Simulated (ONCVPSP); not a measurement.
# An ONCV potential for antimony, from input to tests

Task: generate the file, and judge it by its errors in other configurations, its logarithmic derivatives, its ghosts and its cutoff.

Method: ONCVPSP 4.0.1, PBE, scalar-relativistic.

### Step 1. The atom and the settings

Typed settings, in words:

| Item | Value |
| --- | --- |
| element | antimony (Sb, Z = 51) |
| type | optimised norm-conserving Vanderbilt (ONCV) |
| frozen core | [Kr] |
| valence charge | 15 |
| reference configuration | 4d10 5s2 5p2 (charge +1) |
| partial waves | 5s: rc 2.05 bohr, ncon 4, nbas 8, qcut 3.3 1/bohr, 2 projectors, debl 1.1 Ha; 5p: rc 2.30 bohr, ncon 4, nbas 8, qcut 3.1 1/bohr, 2 projectors, debl 1.4 Ha; 4d: rc 1.55 bohr, ncon 4, nbas 9, qcut 9.5 1/bohr, 2 projectors, debl 2.9 Ha |
| local potential | polynomial inside 1.20 bohr (lpopt 5, dvloc0 4 Ha) |
| core correction | not asked for |

An earlier all-electron run gives the scale for the radii.

All-electron outer shells of the reference configuration (PBE, scalar-relativistic, ld1.x):

```tsv
shell	level (eV)	outermost node (bohr)	outermost maximum (bohr)
4s	-157.36	0.39	0.73
4p	-110.31	0.39	0.76
4d	-42.01	0.38	0.84
5s	-20.64	0.95	1.88
5p	-11.99	1.04	2.24
```

### Step 2. Generation

File Sb.dat:

```
# ATOM AND REFERENCE CONFIGURATION
# atsym  z   nc   nv     iexc    psfile
  Sb 51.00    8    3        4      upf
#
#   n    l    f
    1    0    2.00
    2    0    2.00
    2    1    6.00
    3    0    2.00
    3    1    6.00
    3    2   10.00
    4    0    2.00
    4    1    6.00
    4    2   10.00
    5    0    2.00
    5    1    2.00
#
# PSEUDOPOTENTIAL AND OPTIMIZATION
# lmax
    2
#
#   l,   rc,      ep,       ncon, nbas, qcut
    0    2.05    0.00    4    8    3.30
    1    2.30    0.00    4    8    3.10
    2    1.55    0.00    4    9    9.50
#
# LOCAL POTENTIAL
# lloc, lpopt,  rc(5),   dvloc0
    4    5    1.20    4.00
#
# VANDERBILT-KLEINMAN-BYLANDER PROJECTORs
# l, nproj, debl
    0    2    1.10
    1    2    1.40
    2    2    2.90
#
# MODEL CORE CHARGE
# icmod, fcfact, rcfact
    0    0.00    0.00
#
# LOG DERIVATIVE ANALYSIS
# epsh1, epsh2, depsh
   -3.00    5.00    0.02
#
# OUTPUT GRID
# rlmax, drl
    6.00    0.01
#
# TEST CONFIGURATIONS
# ncnf
    4
# nvcnf
#   n    l    f
    3
    4    2   10.00
    5    0    2.00
    5    1    3.00
#
    3
    4    2   10.00
    5    0    2.00
    5    1    1.00
#
    3
    4    2   10.00
    5    0    2.00
    5    1    0.00
#
    3
    4    2   10.00
    5    0    1.00
    5    1    4.00
#
```

On the command line:

```sh
$ oncvpsp.x < Sb.dat > Sb.out
```

Output in Sb.out (without the consistency checks and plot data):

```text
ONCVPSP  (Optimized Norm-Conservinng Vanderbilt PSeudopotential)
scalar-relativistic version 4.0.1

#   n    l    f        energy (Ha)
    1    0    2.00    -1.1140341E+03
    2    0    2.00    -1.6978975E+02
    2    1    6.00    -1.5245709E+02
    3    0    2.00    -3.3540524E+01
    3    1    6.00    -2.7890997E+01
    3    2   10.00    -1.9272180E+01
    4    0    2.00    -5.7829129E+00
    4    1    6.00    -4.0538774E+00
    4    2   10.00    -1.5437357E+00
    5    0    2.00    -7.5847059E-01
    5    1    2.00    -4.4074538E-01

Reference configufation results
  iterations    24
  all-electron total energy (Ha)   -6.48114516D+03

Begin loop to  construct optimized pseudo wave functions
and semi-local pseudopoentials for all angular momenta

   Wellstate for l =  0  n =  6
     eigenvalue =   0.3415
     asymptotic potential =   0.8415
     half-point radius =  3.6487

Calculating optimized projector #   1

 for l=   0

    Fraction of norm inside rc  0.484168
    Optimizing pswf for qcut=   3.31 a_B^-1,  ecut=   5.47 Ha
    Residual kinetic energy error=  3.42D-03 Ha

    Energy error per electron        Cutoff
         Ha          eV             Ha
         0.01000     0.27211        4.47
         0.00100     0.02721       11.58
         0.00010     0.00272       37.58
         0.00001     0.00027       44.09

Calculating optimized projector #   2

 for l=   0

    Fraction of norm inside rc  0.171330
    Optimizing pswf for qcut=   3.31 a_B^-1,  ecut=   5.47 Ha
    Residual kinetic energy error=  4.81D-03 Ha

    Energy error per electron        Cutoff
         Ha          eV             Ha
         0.01000     0.27211        4.89
         0.00100     0.02721       10.19
         0.00010     0.00272       32.39
         0.00001     0.00027       56.00

   Wellstate for l =  1  n =  7
     eigenvalue =   0.9593
     asymptotic potential =   1.4593
     half-point radius =  5.3931

Calculating optimized projector #   1

 for l=   1

    Fraction of norm inside rc  0.393298
    Optimizing pswf for qcut=   3.10 a_B^-1,  ecut=   4.80 Ha
    Residual kinetic energy error=  2.09D-03 Ha

    Energy error per electron        Cutoff
         Ha          eV             Ha
         0.01000     0.27211        1.76
         0.00100     0.02721        7.04
         0.00010     0.00272       33.08
         0.00001     0.00027       39.48

Calculating optimized projector #   2

 for l=   1

    Fraction of norm inside rc  0.115684
    Optimizing pswf for qcut=   3.10 a_B^-1,  ecut=   4.80 Ha
    Residual kinetic energy error=  5.89D-03 Ha

    Energy error per electron        Cutoff
         Ha          eV             Ha
         0.01000     0.27211        3.72
         0.00100     0.02721        7.61
         0.00010     0.00272       21.94
         0.00001     0.00027       44.14

   Wellstate for l =  2  n =  6
     eigenvalue =   1.3563
     asymptotic potential =   1.8563
     half-point radius =  3.6569

Calculating optimized projector #   1

 for l=   2

    Fraction of norm inside rc  0.891356
    Optimizing pswf for qcut=   9.49 a_B^-1,  ecut=  45.04 Ha
    Residual kinetic energy error=  7.52D-06 Ha

    Energy error per electron        Cutoff
         Ha          eV             Ha
         0.01000     0.27211       29.89
         0.00100     0.02721       35.80
         0.00010     0.00272       40.34
         0.00001     0.00027       44.49

Calculating optimized projector #   2

 for l=   2

    Fraction of norm inside rc  0.067204
    Optimizing pswf for qcut=   9.49 a_B^-1,  ecut=  45.04 Ha
    Residual kinetic energy error=  8.91D-06 Ha

    Energy error per electron        Cutoff
         Ha          eV             Ha
         0.01000     0.27211       26.85
         0.00100     0.02721       34.19
         0.00010     0.00272       39.99
         0.00001     0.00027       44.79

Construct Vanderbilt / Kleinmman-Bylander projectors

B matrix Hermiticity error, ll=   0
   1   2    8.5284E-05

  Orthonormal projector coefficients  7.6251E+00  1.1324E+00

B matrix Hermiticity error, ll=   1
   1   2   -7.1148E-05

  Orthonormal projector coefficients  5.3076E+00  7.4313E-01

B matrix Hermiticity error, ll=   2
   1   2   -3.5908E-04

  Orthonormal projector coefficients -4.0364E+00 -1.0673E+00

Pseudoatom total energy  -79.704941

Diagnostic tests using Vanderbilt-Kleinman-Bylander pseudopotentials
  1 or more projectors used as specified by nproj input data

   l    rcore       rmatch      e in        delta e   norm test  slope test

   0   2.0514661   2.1137530  -0.7584706  -0.0000024   1.0000579   1.0000754
   0   2.0514661   2.1137530   0.3415294   0.0000008   1.0001624   1.0001624

   1   2.3121923   2.3823955  -0.4407454  -0.0000006   1.0000273   1.0000487
   1   2.3121923   2.3823955   0.9592546  -0.0000000   1.0002245   1.0002245

   2   1.5579633   1.6052665  -1.5437357  -0.0000090   1.0001820   1.0001969
   2   1.5579633   1.6052665   1.3562643   0.0000535   1.0002703   1.0002703

 Testing for bound ghosts
   n   l    E NL Schr. Eq   E Basis Diag.   E Cutoff

       0                       -1.779019     62.06  WARNING - GHOST(-)
   1   0       -0.758473       -0.757871     62.06

   2   1       -0.440746       -0.439094     56.33

   3   2       -1.543745       -1.543713    183.14

 Testing for highly-localized positive-energy ghosts
       l    <radius>/rc     E Basis Diag.   E Cutoff

       1        0.416888        2.309657     56.33  WARNING - GHOST(+)

Test configuration 0

   n   l     f        eae           eps        diff
   1   0  2.0000-1114.03413789
   2   0  2.0000 -169.78975401
   2   1  6.0000 -152.45709383
   3   0  2.0000  -33.54052377
   3   1  6.0000  -27.89099726
   3   2 10.0000  -19.27218047
   4   0  2.0000   -5.78291286
   4   1  6.0000   -4.05387737
   4   2 10.0000   -1.54373569   -1.54374470   -9.01D-06
   5   0  2.0000   -0.75847059   -0.75847297   -2.38D-06
   5   1  2.0000   -0.44074538   -0.44074595   -5.74D-07

    Total energies and differences
      AE_ref= -6.48114516D+03  AE_tst= -6.48114516D+03  dif=  0.00D+00
      PS_ref= -7.97049413D+01  PS_tst= -7.97049413D+01  dif= -7.67D-13
      PSP excitation error=  7.67D-13

Test configuration 1

   n   l     f        eae           eps        diff
   1   0  2.0000-1113.71769235
   2   0  2.0000 -169.47480926
   2   1  6.0000 -152.14197159
   3   0  2.0000  -33.22614957
   3   1  6.0000  -27.57660970
   3   2 10.0000  -18.95781436
   4   0  2.0000   -5.46955942
   4   1  6.0000   -3.74060781
   4   2 10.0000   -1.23138386   -1.23255559   -1.17D-03
   5   0  2.0000   -0.47152657   -0.47155153   -2.50D-05
   5   1  3.0000   -0.17742736   -0.17742527    2.08D-06

    Total energies and differences
      AE_ref= -6.48114516D+03  AE_tst= -6.48145081D+03  dif= -3.06D-01
      PS_ref= -7.97049413D+01  PS_tst= -8.00106695D+01  dif= -3.06D-01
      PSP excitation error=  7.43D-05

Test configuration 2

   n   l     f        eae           eps        diff
   1   0  2.0000-1114.40503870
   2   0  2.0000 -170.15759820
   2   1  6.0000 -152.82527887
   3   0  2.0000  -33.90719696
   3   1  6.0000  -28.25769439
   3   2 10.0000  -19.63884373
   4   0  2.0000   -6.14729266
   4   1  6.0000   -4.41798677
   4   2 10.0000   -1.90576267   -1.90383628    1.93D-03
   5   0  2.0000   -1.08105357   -1.08093845    1.15D-04
   5   1  1.0000   -0.73798249   -0.73792162    6.09D-05

    Total energies and differences
      AE_ref= -6.48114516D+03  AE_tst= -6.48055833D+03  dif=  5.87D-01
      PS_ref= -7.97049413D+01  PS_tst= -7.91179818D+01  dif=  5.87D-01
      PSP excitation error= -1.30D-04

Test configuration 3

   n   l     f        eae           eps        diff
   1   0  2.0000-1114.82081685
   2   0  2.0000 -170.56853830
   2   1  6.0000 -153.23674348
   3   0  2.0000  -34.31627465
   3   1  6.0000  -28.66680760
   3   2 10.0000  -20.04791085
   4   0  2.0000   -6.55256835
   4   1  6.0000   -4.82272418
   4   2 10.0000   -2.30697675   -2.30229009    4.69D-03
   5   0  2.0000   -1.42976855   -1.42910576    6.63D-04

    Total energies and differences
      AE_ref= -6.48114516D+03  AE_tst= -6.47966114D+03  dif=  1.48D+00
      PS_ref= -7.97049413D+01  PS_tst= -7.82207971D+01  dif=  1.48D+00
      PSP excitation error= -1.30D-04

Test configuration 4

   n   l     f        eae           eps        diff
   1   0  2.0000-1113.77220619
   2   0  2.0000 -169.52827626
   2   1  6.0000 -152.19530998
   3   0  2.0000  -33.28031527
   3   1  6.0000  -27.63074560
   3   2 10.0000  -19.01187887
   4   0  2.0000   -5.52347955
   4   1  6.0000   -3.79421204
   4   2 10.0000   -1.28273538   -1.28409401   -1.36D-03
   5   0  1.0000   -0.50073549   -0.50060545    1.30D-04
   5   1  4.0000   -0.19868033   -0.19865159    2.87D-05

    Total energies and differences
      AE_ref= -6.48114516D+03  AE_tst= -6.48115270D+03  dif= -7.54D-03
      PS_ref= -7.97049413D+01  PS_tst= -7.97125638D+01  dif= -7.62D-03
      PSP excitation error=  8.17D-05
```

Wall time 5.2 s (1 thread, shared host).

All-electron and pseudo partial waves u(r) = r·R(r), from the program's wave files:

```
r (bohr)    4d AE   4d PS    5s AE   5s PS
   0.115  -0.3943  0.0123  -0.1016  0.0135
   0.230  -0.5386  0.0898   0.2487  0.0287
   0.345  -0.1396  0.2622   0.0919  0.0487
   0.460   0.3690  0.5084  -0.2114  0.0774
   0.575   0.7591  0.7691  -0.3760  0.1183
   0.690   0.9841  0.9774  -0.3649  0.1718
   0.805   1.0697  1.0898  -0.2332  0.2354
   0.920   1.0612  1.1008  -0.0461  0.3053
   1.035   0.9973  1.0349   0.1504  0.3785
   1.150   0.9058  0.9284   0.3298  0.4539
   1.265   0.8042  0.8124   0.4798  0.5309
   1.380   0.7029  0.7042   0.5968  0.6068
   1.495   0.6076  0.6075   0.6822  0.6761
   1.610   0.5211  0.5210   0.7390  0.7318
   1.725   0.4442  0.4441   0.7718  0.7682
   1.840   0.3770  0.3769   0.7848  0.7839
   1.955   0.3188  0.3188   0.7819  0.7818
   2.070   0.2689  0.2688   0.7666  0.7666
   2.185   0.2262  0.2262   0.7419  0.7419
   2.300   0.1899  0.1899   0.7104  0.7104
   2.415   0.1592  0.1591   0.6741  0.6741
   2.530   0.1332  0.1331   0.6348  0.6348
   2.645   0.1113  0.1113   0.5939  0.5938
   2.760   0.0929  0.0928   0.5524  0.5524
   2.875   0.0774  0.0774   0.5112  0.5112
   2.990   0.0644  0.0644   0.4710  0.4710
```

### Step 3. The configuration tests of the same run

Energies count from the reference configuration 4d10 5s2 5p2; the error is all-electron less pseudo.

```csv
valence configuration,charge,ΔE all-electron (eV),error AE − PS (meV)
4d10 5s2 5p3,0,-8.317,+2.0
4d10 5s2 5p1,+2,15.968,-3.5
4d10 5s2 5p0,+3,40.382,-3.5
4d10 5s1 5p4,0,-0.205,+2.2
```

### Step 4. Does it scatter like the atom?

Taken from the files of the generation run. The phase is arctan(r·R′/R) of the radial function R, unwrapped, with energies in Ha. A pole is an energy at which the radial function vanishes at the test radius. The pseudo phase is shifted by a multiple of π to meet the all-electron one at the reference energy. Levels narrower than the energy grid can be missing from the poles. The last column is the largest difference on the grid between −0.5 and +0.5 Ha.

```tsv
channel	radius (bohr)	reference (Ha)	poles AE	poles PS	window around the reference with phases within 0.05 rad (Ha)	largest difference near zero (rad)
s	2.08	-0.76	0.90	-1.77, 0.90	-1.7 to 3.1	0.000
p	2.34	-0.44	0.95	0.95, 2.35	below 2.1	0.000
d	1.58	-1.54	-0.94	-0.94	the whole range	0.000
```

Phases (rad) along the scan:

```
E (Ha)    p AE    p PS    s AE    s PS
 -2.98   1.316   1.313   1.219   4.358
 -2.54   1.276   1.273   1.140   4.279
 -2.10   1.213   1.211   0.998   4.134
 -1.66   1.101   1.099   0.673   0.682
 -1.22   0.838   0.836  -0.143  -0.142
 -0.78   0.006   0.005  -0.957  -0.957
 -0.34  -1.009  -1.009  -1.282  -1.282
  0.10  -1.347  -1.348  -1.430  -1.430
  0.54  -1.490  -1.490  -1.518  -1.518
  0.98  -1.577  -1.577  -1.581  -1.581
  1.42  -1.648  -1.649  -1.635  -1.636
  1.86  -1.728  -1.738  -1.691  -1.692
  2.30  -1.849  -4.350  -1.759  -1.763
  2.74  -2.139  -5.047  -1.860  -1.873
  3.18  -3.252  -5.582  -2.055  -2.113
  3.62  -4.206  -6.975  -2.594  -2.914
  4.06  -4.449  -7.482  -3.713  -4.038
  4.50  -4.550  -7.640  -4.238  -4.388
  4.94  -4.607  -7.717  -4.426  -4.523
```

### Step 5. Convergence and ghost test

From the same output: the cutoffs (Ha) at which the residual kinetic energy of the hardest occupied pseudo-wave falls to 1 and 0.1 mHa per electron are 36 Ha and 40 Ha.

The program's own ghost test: GHOST(-) flagged for s at -48.4 eV; GHOST(+) flagged for p at 62.8 eV.

Cutoff (Ha) at which the first wave of each channel reaches a given error (Ha per electron):

```
  error     s     p     d
1.0e-02   4.5   1.8  29.9
3.2e-03   5.7   4.1  32.9
1.0e-03  11.6   7.0  35.8
3.2e-04  31.1  20.0  38.1
1.0e-04  37.6  33.1  40.3
3.2e-05  41.2  36.9  42.3
1.0e-05  44.1  39.5  44.5
```

### Step 6. Summary of results

| quantity | value |
| --- | --- |
| cutoffs for 1 and 0.1 mHa per electron, occupied waves | 36 Ha and 40 Ha |
| bound ghosts | s at -48.41 eV |
| GHOST(+) flags | p at 63 eV |
| largest test error (AE − PS) | -3.5 meV, for 4d10 5s2 5p1 |
| largest phase difference near zero energy, channels read | 0.000 rad |

What this shows: A bound ghost (s) makes it unfit for use: electrons can fall into a state that the atom doesn't have. The worst unpolarised test, 4d10 5s2 5p1, is off by 3.5 meV on 16.0 eV; by total energies transferability rates as very good. Atomic tests can pass in spite of a ghost, since they solve only for the levels asked. The potential is hard: the looser tolerance needs 36 Ha. At the looser tolerance the 4d wave is the slowest; 5s needs 12 Ha. Near zero energy the phases of the channels with partial waves agree within 0.001 rad. The program also flags highly localised states, GHOST(+) (p). All of this concerns the isolated atom, not yet a solid.
